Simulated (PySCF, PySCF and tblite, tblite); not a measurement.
# CH6AsB: a path driven as pyramidal inversion, and NMR exchange

How fast is pyramidal inversion in CH6AsB (`BC[AsH2]`), and when do the exchanging lines merge?

Computed with tblite 0.8.0 (tight binding) and PySCF 2.14.0 (DFT, with response routines of our own); each step states its level. Atoms count from 0 throughout.

### 1 The molecule as given

9 atoms, charge 0, multiplicity 1; geometry from: force field or distance geometry start.

Bonds of the start (Å): As2–H7 1.57, As2–H8 1.56, B0–C1 1.59, B0–H3 1.17, B0–H4 1.19, C1–As2 1.96, C1–H5 1.12, C1–H6 1.11.

### 2 GFN2-xTB relaxation, start minimum

What the job is given:

```
{"job": {"xc": "GFN2-xTB", "basis": "xTB", "kind": "relax"}, "charge": 0, "multiplicity": 1}
B      1.016300     0.626000    -0.080000
C      0.250500    -0.766100    -0.014700
As    -1.666400    -0.542700     0.349800
H      2.169900     0.664500    -0.292300
H      0.420900     1.643000     0.074700
H      0.695600    -1.379900     0.806100
H      0.386700    -1.301300    -0.972400
H     -1.828000     0.582500    -0.733700
H     -1.432000     0.480000     1.508000
```

Started as:

```console
> OMP_NUM_THREADS=1 python ens_run.py task.json out
```

The driver reads the study from task.json and runs its stages one after another.

What it wrote:

```text
step      E/eV     max force
  0    -238.34781    0.851
  1    -238.38674    0.634
  2    -238.42966    0.473
  3    -238.43725    0.339
  4    -238.45289    0.261
  5    -238.45719    0.255
  6    -238.46263    0.190
  7    -238.46568    0.147
  8    -238.47019    0.195
  9    -238.47368    0.177
 10    -238.47645    0.163
 11    -238.47878    0.146
 12    -238.48182    0.178
 13    -238.48528    0.229
 14    -238.48810    0.204
 15    -238.48966    0.117
 16    -238.49046    0.066
 17    -238.49097    0.059
 18    -238.49135    0.060
 19    -238.49170    0.066
 20    -238.49202    0.060
 21    -238.49229    0.049
 22    -238.49245    0.034
 23    -238.49251    0.020
 24    -238.49253    0.013
 25    -238.49254    0.011
 26    -238.49256    0.011
 27    -238.49257    0.008
 28    -238.49257    0.005
 29    -238.49257    0.004
 30    -238.49257    0.004
 31    -238.49258    0.004
 32    -238.49258    0.004
 33    -238.49258    0.003
 34    -238.49258    0.003
 35    -238.49258    0.005
 36    -238.49258    0.007
 37    -238.49258    0.009
 38    -238.49259    0.009
 39    -238.49260    0.011
 40    -238.49261    0.017
 41    -238.49265    0.032
 42    -238.49268    0.112
 43    -238.49284    0.073
 44    -238.49329    0.079
 45    -238.49247    0.028
 46    -238.49254    0.016
 47    -238.49255    0.012
 48    -238.49236    0.073
 49    -238.49255    0.005
 50    -238.49256    0.030
 51    -238.49257    0.018
 52    -238.49259    0.031
 53    -238.49000    0.218
 54    -238.49259    0.031
 55    -238.49258    0.036
 56    -238.49259    0.033
 57    -238.49259    0.033
 58    -238.49259    0.028
 59    -238.49260    0.024
 60    -238.49261    0.020
 61    -238.49263    0.018
 62    -238.49285    0.054
 63    -238.47109    0.860
 64    -238.49300    0.066
 65    -238.49309    0.079
 66    -238.48671    0.571
 67    -238.49332    0.101
 68    -238.49352    0.124
 69    -238.47475    0.849
 70    -238.49381    0.141
 71    -238.49408    0.159
 72    -238.47964    0.828
 73    -238.49471    0.185
 74    -238.49526    0.210
 75    -238.48057    0.868
 76    -238.49636    0.240
 77    -238.49720    0.268
 78    -238.48397    0.894
 79    -238.49935    0.303
 80    -238.50084    0.330
 81    -238.49292    0.889
 82    -238.50613    0.364
 83    -238.50929    0.380
 84    -238.51532    0.793
 85    -238.52703    0.388
 86    -238.53744    0.284
 87    -238.56787    0.504
 88    -238.58814    0.776
 89    -238.63174    0.225
 90    -238.64372    0.630
 91    -238.65828    0.242
 92    -238.67131    0.328
 93    -238.68460    0.360
 94    -238.70035    0.478
 95    -238.71332    0.324
 96    -238.71914    0.354
 97    -238.72253    0.148
 98    -238.72534    0.125
 99    -238.72698    0.092
100    -238.72863    0.105
101    -238.73135    0.123
102    -238.73298    0.099
103    -238.73381    0.079
104    -238.73437    0.073
105    -238.73496    0.075
106    -238.73548    0.061
107    -238.73577    0.037
108    -238.73590    0.027
109    -238.73599    0.020
110    -238.73607    0.022
111    -238.73613    0.020
112    -238.73616    0.015
113    -238.73619    0.016
114    -238.73622    0.015
115    -238.73624    0.015
116    -238.73626    0.009
117    -238.73627    0.008
118    -238.73628    0.009
119    -238.73628    0.011
120    -238.73629    0.012
121    -238.73630    0.010
122    -238.73631    0.009
123    -238.73633    0.011
124    -238.73634    0.018
125    -238.73637    0.022
126    -238.73639    0.019
127    -238.73642    0.014
128    -238.73644    0.014
129    -238.73647    0.022
130    -238.73651    0.027
131    -238.73657    0.025
132    -238.73663    0.027
133    -238.73667    0.029
134    -238.73673    0.025
135    -238.73682    0.033
136    -238.73699    0.038
137    -238.73717    0.032
138    -238.73729    0.025
139    -238.73736    0.027
140    -238.73741    0.027
141    -238.73746    0.026
142    -238.73764    0.028
143    -238.73769    0.016
144    -238.73773    0.017
145    -238.73775    0.014
146    -238.73776    0.010
147    -238.73778    0.008
148    -238.73778    0.007
149    -238.73779    0.006
150    -238.73779    0.006
151    -238.73779    0.004
152    -238.73779    0.004
153    -238.73779    0.004
154    -238.73779    0.003
155    -238.73780    0.002
```

Gain 0.390 eV; displacement 0.67 Å root mean square.

### 3 Relaxed scan, inversion

What the job is given:

```
{"job": {"xc": "GFN2-xTB", "basis": "xTB", "coordinate": [["t", [8, 1, 7, 2], 0.3333333333333333], ["t", [1, 7, 8, 2], 0.3333333333333333], ["t", [7, 8, 1, 2], 0.3333333333333333]], "kind": "drive"}, "charge": 0, "multiplicity": 1}
B      0.913137     0.619405    -0.129148
C      0.330465    -0.805032    -0.213964
As    -1.512557    -0.485045     0.518652
H      1.443358     0.980714     0.851683
H      0.767145     1.368845    -1.018341
H      0.773151    -1.570947     0.425990
H      0.182617    -1.232214    -1.207831
H     -1.794255     0.765753    -0.264770
H     -1.089500     0.364516     1.683210
```

What it wrote:

```text
point  coordinate     E/eV
  0    -43.600     -238.57100
  1    -32.800     -238.08666
  2    -19.600     -237.39040
  3      0.800     -236.88498
  4     16.700     -237.19230
  5     31.000     -237.67138
  6     44.800     -238.31003
  7     52.700     -238.52683
```

The highest point is number 3, 38.9 kcal/mol above the first.

### 4 Nudged elastic band, leg 1

What the job is given:

```
{"job": {"xc": "GFN2-xTB", "basis": "xTB", "kind": "neb"}, "charge": 0, "multiplicity": 1}
B      0.913137     0.619405    -0.129148
C      0.330465    -0.805032    -0.213964
As    -1.512557    -0.485045     0.518652
H      1.443358     0.980714     0.851683
H      0.767145     1.368845    -1.018341
H      0.773151    -1.570947     0.425990
H      0.182617    -1.232214    -1.207831
H     -1.794255     0.765753    -0.264770
H     -1.089500     0.364516     1.683210
```

What it wrote:

```text
image   E - E0 / eV
  0       0.0000
  1       1.8602
  2       0.7679
  3       0.2603
  4       0.2125
  5       0.1444
  6       0.1017
```

The highest point is number 1, 42.9 kcal/mol above the first.

### 5 Saddle search, leg 1

What the job is given:

```
{"job": {"xc": "GFN2-xTB", "basis": "xTB", "kind": "saddle"}, "charge": 0, "multiplicity": 1}
B      0.786289     0.653492    -0.149082
C      0.459744    -0.904227    -0.353217
As    -1.071941     0.041474     0.394532
H      1.478098     0.942144     0.768262
H      0.797185     1.331702    -1.120382
H      0.799752    -1.674177     0.337837
H      0.203830    -1.332223    -1.321360
H     -2.122872     0.699734    -0.371573
H     -1.330084     0.242082     1.814982
```

What it wrote:

```text
step      E/eV     max force
  0    -236.87763   0.0631
  1    -236.87764   0.0014
lowest wavenumbers (cm-1): -961.6 342.3 421.2 463.9 586.9 595.4
```

Point group Cs; 1 imaginary mode, 962i cm⁻¹, carried by H7, H8. It was not shown to link both ends.

### 6 Saddle search, leg 1

What the job is given:

```
{"job": {"xc": "GFN2-xTB", "basis": "xTB", "kind": "saddle"}, "charge": 0, "multiplicity": 1}
B      0.783092     0.660635    -0.141353
C      0.449804    -0.902138    -0.354936
As    -1.066328     0.056054     0.395145
H      1.491266     0.934669     0.766666
H      0.814232     1.336362    -1.112811
H      0.795296    -1.677102     0.328724
H      0.199933    -1.326085    -1.327105
H     -2.128738     0.694974    -0.371815
H     -1.338556     0.222632     1.817484
```

What it wrote:

```text
step      E/eV     max force
  0    -236.88498   0.4387
  1    -236.87767   0.0479
  2    -236.87764   0.0020
lowest wavenumbers (cm-1): -961.7 342.2 420.9 463.9 586.9 595.5
```

Point group Cs; 1 imaginary mode, 962i cm⁻¹, carried by H7, H8. It was not shown to link both ends.

### 7 DFT refinement, start: PBE0-D3(BJ)/def2-SVP

What the job is given:

```
{"job": {"xc": "PBE0", "basis": "def2-SVP", "kind": "refine"}, "charge": 0, "multiplicity": 1}
B      0.913137     0.619405    -0.129148
C      0.330465    -0.805032    -0.213964
As    -1.512557    -0.485045     0.518652
H      1.443358     0.980714     0.851683
H      0.767145     1.368845    -1.018341
H      0.773151    -1.570947     0.425990
H      0.182617    -1.232214    -1.207831
H     -1.794255     0.765753    -0.264770
H     -1.089500     0.364516     1.683210
```

What it wrote:

```text
step      E/eV     max force
  0    -62633.20841   1.0621
  1    -62633.28053   0.2019
  2    -62633.28458   0.0634
  3    -62633.28487   0.0182
  4    -62633.28520   0.0786
  5    -62633.28317   0.3597
  6    -62633.28391   0.1705
  7    -62633.28535   0.0819
  8    -62633.28554   0.0964
  9    -62633.28581   0.1010
 10    -62633.28630   0.0675
 11    -62633.28684   0.0679
 12    -62633.28772   0.0617
 13    -62633.28912   0.0722
 14    -62633.29076   0.0687
 15    -62633.29316   0.0742
 16    -62633.29297   0.2823
 17    -62633.29440   0.3145
 18    -62633.29404   0.1979
 19    -62633.29444   0.1759
 20    -62633.29725   0.2077
 21    -62633.29815   0.1564
 22    -62633.29962   0.1132
 23    -62633.30166   0.1136
 24    -62633.30202   0.1315
```

It took 80 s on 1 thread of Arm Neoverse V2, shared host; peak memory 0.45 GiB.

Diagnosis: The run ended before it met its thresholds. Numbers from the part that failed are no properties of the molecule.

### 8 Shieldings, start: PBE0/pcSseg-2

The job, as its differences from that of step 7:

```diff
@@ -1,2 +1,2 @@
-{"job": {"xc": "PBE0", "basis": "def2-SVP", "kind": "refine"}, "charge": 0, "multiplicity": 1}
+{"job": {"kind": "nmr", "xc": "PBE0", "basis": "pcSseg-2", "pop": false}, "charge": 0, "multiplicity": 1}
 B      0.913137     0.619405    -0.129148
```

What it wrote:

```text
coarse grid: 32528 points
cycle   1  E = -2302.0677596056  dE = -8.588e-01  |g| = 9.244e-01  |ddm| = 1.990e+00
cycle   2  E = -2302.0393319117  dE =  2.843e-02  |g| = 8.851e-01  |ddm| = 5.809e-01
cycle   3  E = -2302.1102159039  dE = -7.088e-02  |g| = 1.547e-01  |ddm| = 4.042e-01
cycle   4  E = -2302.1144263849  dE = -4.210e-03  |g| = 3.781e-02  |ddm| = 1.174e-01
cycle   5  E = -2302.1148367170  dE = -4.103e-04  |g| = 6.025e-03  |ddm| = 2.836e-02
cycle   6  E = -2302.1148430029  dE = -6.286e-06  |g| = 1.570e-03  |ddm| = 5.231e-03
final grid: 67728 points
cycle   7  E = -2302.1148193347  dE =  2.483e-10  |g| = 2.081e-03  |ddm| = 4.066e-03
cycle   8  E = -2302.1148189771  dE =  3.576e-07  |g| = 2.901e-03  |ddm| = 3.307e-03
cycle   9  E = -2302.1148201927  dE = -1.216e-06  |g| = 1.713e-04  |ddm| = 1.581e-03
cycle  10  E = -2302.1148202023  dE = -9.573e-09  |g| = 1.206e-05  |ddm| = 1.888e-04
cycle  11  E = -2302.1148202024  dE = -3.183e-11  |g| = 4.938e-06  |ddm| = 1.402e-05
converged SCF energy = -2302.1148202024

GIAO shielding tensors (ppm)
atom      isotropic    diamagn.    paramagn.     s11        s22        s33       span
  0 B       42.583     191.920    -149.337    -10.277      5.668    132.356    142.633
  1 C      167.603     243.784     -76.181    146.702    164.485    191.621     44.918
  2 As    1987.761    2876.629    -888.868   1683.818   2070.530   2208.936    525.118
  3 H       25.807      30.641      -4.834     21.170     26.143     30.109      8.939
  4 H       25.808      30.693      -4.885     21.171     26.142     30.110      8.940
  5 H       29.847      29.442       0.406     24.794     26.345     38.403     13.608
  6 H       29.847      29.589       0.258     24.795     26.345     38.401     13.606
  7 H       29.727      30.149      -0.422     22.299     24.482     42.400     20.101
  8 H       29.729      30.059      -0.330     22.304     24.490     42.394     20.091
```

It took 16 s on 1 thread of Arm Neoverse V2, shared host; peak memory 0.86 GiB.

Key values: HOMO -7.63 eV, LUMO -1.10 eV; dipole 0.81 D.

### 9 Shieldings, saddle of leg 1: PBE0/pcSseg-2

What the job is given:

```
{"job": {"kind": "nmr", "xc": "PBE0", "basis": "pcSseg-2", "pop": false}, "charge": 0, "multiplicity": 1}
B      0.783038     0.653619    -0.147549
C      0.459306    -0.903625    -0.352996
As    -1.074925     0.036606     0.395844
H      1.480817     0.941762     0.765552
H      0.800096     1.331857    -1.118822
H      0.801518    -1.673616     0.337473
H      0.202169    -1.330123    -1.321871
H     -2.120923     0.698223    -0.372074
H     -1.331097     0.245296     1.814445
```

What it wrote:

```text
coarse grid: 32528 points
cycle   1  E = -2301.9856449232  dE = -5.424e-01  |g| = 1.001e+00  |ddm| = 2.042e+00
cycle   2  E = -2301.9138596598  dE =  7.179e-02  |g| = 1.058e+00  |ddm| = 1.016e+00
cycle   3  E = -2302.0646081043  dE = -1.507e-01  |g| = 1.723e-01  |ddm| = 7.153e-01
cycle   4  E = -2302.0708255324  dE = -6.217e-03  |g| = 6.281e-02  |ddm| = 1.601e-01
cycle   5  E = -2302.0718668266  dE = -1.041e-03  |g| = 8.645e-03  |ddm| = 4.814e-02
cycle   6  E = -2302.0718829210  dE = -1.609e-05  |g| = 1.887e-03  |ddm| = 8.051e-03
cycle   7  E = -2302.0718840891  dE = -1.168e-06  |g| = 4.678e-04  |ddm| = 2.549e-03
final grid: 67728 points
cycle   8  E = -2302.0718738327  dE = -3.569e-08  |g| = 5.709e-04  |ddm| = 1.863e-03
cycle   9  E = -2302.0718738153  dE =  1.737e-08  |g| = 7.657e-04  |ddm| = 8.047e-04
cycle  10  E = -2302.0718738911  dE = -7.584e-08  |g| = 6.743e-05  |ddm| = 3.938e-04
cycle  11  E = -2302.0718738921  dE = -9.431e-10  |g| = 1.238e-05  |ddm| = 5.120e-05
converged SCF energy = -2302.0718738921

GIAO shielding tensors (ppm)
atom      isotropic    diamagn.    paramagn.     s11        s22        s33       span
  0 B      139.967     188.721     -48.754    122.265    146.000    151.636     29.371
  1 C      150.765     248.153     -97.388    129.178    129.310    193.808     64.630
  2 As    2015.678    2880.544    -864.865   1504.708   1836.469   2705.858   1201.150
  3 H       30.292      29.303       0.989     26.511     27.425     36.939     10.429
  4 H       30.292      29.303       0.989     26.511     27.425     36.940     10.429
  5 H       29.002      29.488      -0.486     23.091     25.209     38.707     15.616
  6 H       29.002      29.488      -0.486     23.091     25.209     38.706     15.615
  7 H       29.900      30.332      -0.432     19.676     23.761     46.263     26.586
  8 H       29.900      30.332      -0.432     19.677     23.761     46.263     26.587
```

Wall time 15 s (1 thread of Arm Neoverse V2, shared host); peak memory 0.87 GiB.

This run: HOMO -6.88 eV, LUMO -1.06 eV; dipole 2.80 D.

### 10 Shieldings, end: PBE0/pcSseg-2

What the job is given:

```
{"job": {"kind": "nmr", "xc": "PBE0", "basis": "pcSseg-2", "pop": false}, "charge": 0, "multiplicity": 1}
B      1.184301     0.614939    -0.392508
C      0.322641    -0.577570     0.081209
As    -1.276863     0.288227     0.961474
H      1.904467     1.155899     0.357394
H      1.064060     1.035545    -1.479356
H      0.769310    -1.187515     0.870057
H     -0.057743    -1.232147    -0.702682
H     -1.816067     0.905107    -0.299914
H     -2.168175    -0.909458     0.715762
```

What it wrote:

```text
coarse grid: 32528 points
cycle   1  E = -2302.0646452247  dE = -8.849e-01  |g| = 9.137e-01  |ddm| = 1.991e+00
cycle   2  E = -2302.0452345600  dE =  1.941e-02  |g| = 8.432e-01  |ddm| = 5.186e-01
cycle   3  E = -2302.1033394717  dE = -5.810e-02  |g| = 1.452e-01  |ddm| = 3.550e-01
cycle   4  E = -2302.1066889207  dE = -3.349e-03  |g| = 3.734e-02  |ddm| = 1.093e-01
cycle   5  E = -2302.1070706949  dE = -3.818e-04  |g| = 5.734e-03  |ddm| = 2.677e-02
cycle   6  E = -2302.1070764053  dE = -5.710e-06  |g| = 1.268e-03  |ddm| = 4.949e-03
final grid: 67728 points
cycle   7  E = -2302.1070655709  dE = -9.052e-08  |g| = 1.591e-03  |ddm| = 3.467e-03
cycle   8  E = -2302.1070654590  dE =  1.118e-07  |g| = 2.175e-03  |ddm| = 2.563e-03
cycle   9  E = -2302.1070660388  dE = -5.798e-07  |g| = 1.467e-04  |ddm| = 1.141e-03
cycle  10  E = -2302.1070660458  dE = -7.018e-09  |g| = 1.039e-05  |ddm| = 1.661e-04
cycle  11  E = -2302.1070660458  dE = -2.728e-11  |g| = 3.685e-06  |ddm| = 1.256e-05
converged SCF energy = -2302.1070660458

GIAO shielding tensors (ppm)
atom      isotropic    diamagn.    paramagn.     s11        s22        s33       span
  0 B       16.255     191.570    -175.316    -59.947    -23.015    131.725    191.672
  1 C      164.568     243.414     -78.846    124.930    170.258    198.517     73.587
  2 As    1780.488    2875.474   -1094.986   1686.399   1703.421   1951.643    265.244
  3 H       24.256      29.835      -5.579     17.058     26.543     29.167     12.109
  4 H       24.267      30.200      -5.932     17.194     26.413     29.195     12.001
  5 H       29.599      29.553       0.046     25.429     26.567     36.801     11.372
  6 H       28.528      30.441      -1.913     23.267     26.149     36.168     12.900
  7 H       28.709      29.903      -1.194     21.563     24.411     40.153     18.590
  8 H       28.233      29.063      -0.830     21.615     23.954     39.132     17.517
```

It took 16 s on 1 thread of Arm Neoverse V2, shared host; peak memory 0.87 GiB.

Key values: HOMO -7.62 eV, LUMO -1.55 eV; dipole 1.04 D.

### 11 The path in numbers

What the job is given:

```
{"job": {"smiles": "BC[AsH2]", "charge": 0, "mult": 1, "motion": "inversion", "what": "arsenic", "atoms": [2], "drives": [{"terms": [["t", [8, 1, 7, 2], 0.3333333333333333], ["t", [1, 7, 8, 2], 0.3333333333333333], ["t", [7, 8, 1, 2], 0.3333333333333333]], "neg": true, "n": 8}], "study": "path", "level": {"kind": "nmr", "xc": "PBE0", "basis": "pcSseg-2"}, "fields": [60, 300, 900], "first": 3, "seed": 647, "refine": {"xc": "PBE0", "basis": "def2-SVP"}, "kind": "path"}, "charge": 0, "multiplicity": 1}
B      0.913137     0.619405    -0.129148
C      0.330465    -0.805032    -0.213964
As    -1.512557    -0.485045     0.518652
H      1.443358     0.980714     0.851683
H      0.767145     1.368845    -1.018341
H      0.773151    -1.570947     0.425990
H      0.182617    -1.232214    -1.207831
H     -1.794255     0.765753    -0.264770
H     -1.089500     0.364516     1.683210
```

What it wrote:

```text
stationary points (kcal/mol above the start)
  n  kind          group   xTB      DFT    lowest mode
  0  minimum      Cs       0.00     0.00      60.7
  1  saddle       Cs      42.90    27.00    -961.6
  2  minimum      C1       2.35     4.97     100.4

GFN2-xTB energies: T/K, barrier G, reaction G (kcal/mol), k forward, k back (1/s)
 150.00    42.63     2.14   2.45e-50   1.61e-47
 200.00    42.80     2.11   7.15e-35   7.23e-33
 250.00    42.98     2.07   1.39e-25    4.5e-24
 298.15    43.16     2.03   1.42e-19   2.19e-18
 350.00    43.37     1.98   6.09e-15   5.24e-14
 400.00    43.56     1.93   1.32e-11   7.45e-11
 500.00    43.96     1.82   6.35e-07   1.98e-06

PBE0/pcSseg-2 + D3(BJ) energies: T/K, barrier G, reaction G (kcal/mol), k forward, k back (1/s)
 150.00    26.73     4.77    3.5e-27   1.56e-20
 200.00    26.90     4.74   1.66e-17   1.25e-12
 250.00    27.09     4.70   1.09e-11   6.99e-08
 298.15    27.27     4.66   6.35e-08   8.25e-05
 350.00    27.47     4.61   5.11e-05     0.0193
 400.00    27.67     4.56    0.00635      0.981
 500.00    28.07     4.45       5.61        246
```

Barriers by level (kcal/mol; entropies in cal/(mol K)). Zero-point and thermal terms come from xTB in every row. ΔG‡ leaves symmetry out; the rate counts one path; effective ΔG‡, where given, is the barrier that would give that rate by Eyring's equation alone:

| level | ΔE‡ | with zero-point | ΔH‡ | ΔS‡ | ΔG‡ (298 K) | ΔE of reaction | k at 298 K (1/s) | effective ΔG‡ |
| --- | --- | --- | --- | --- | --- | --- | --- | --- |
| GFN2-xTB | 42.90 | 42.31 | 41.74 | -4.8 | 43.16 | 2.34 | 1.4e-19 | 43.16 |
| PBE0/pcSseg-2 + D3(BJ) | 27.00 | 26.42 | 25.84 | -4.8 | 27.27 | 4.97 | 6.4e-08 | 27.27 |

Sites that the driver pairs across this motion, and where their lines would merge (no couplings; faster rotations or exchange between molecules can average them sooner):

| nucleus | sites: shielding (ppm) | proton frequency (MHz) | spread (Hz) | coalescence (K) | lines at 298 K |
| --- | --- | --- | --- | --- | --- |
| 11B | B0: 42.6; B0 (end): 16.3 | 900 | 7604 | not given | – |
| 1H | H3, H4: 25.81; H3 (end): 24.26; H4 (end): 24.27 | 900 | 1396 | not given | – |
| 1H | H7, H8: 29.73; H7 (end): 28.71; H8 (end): 28.23 | 900 | 1345 | not given | – |
| 1H | H5, H6: 29.85; H5 (end): 29.60; H6 (end): 28.53 | 900 | 1187 | not given | – |
| 13C | C1: 167.6; C1 (end): 164.6 | 900 | 687 | not given | – |

A dash: the driver gave no coalescence for this row (it judged the minor form too scarce).

Rows that set an atom against itself at the end compare its shielding in the two forms.

(Continued in part 2 of 2.)
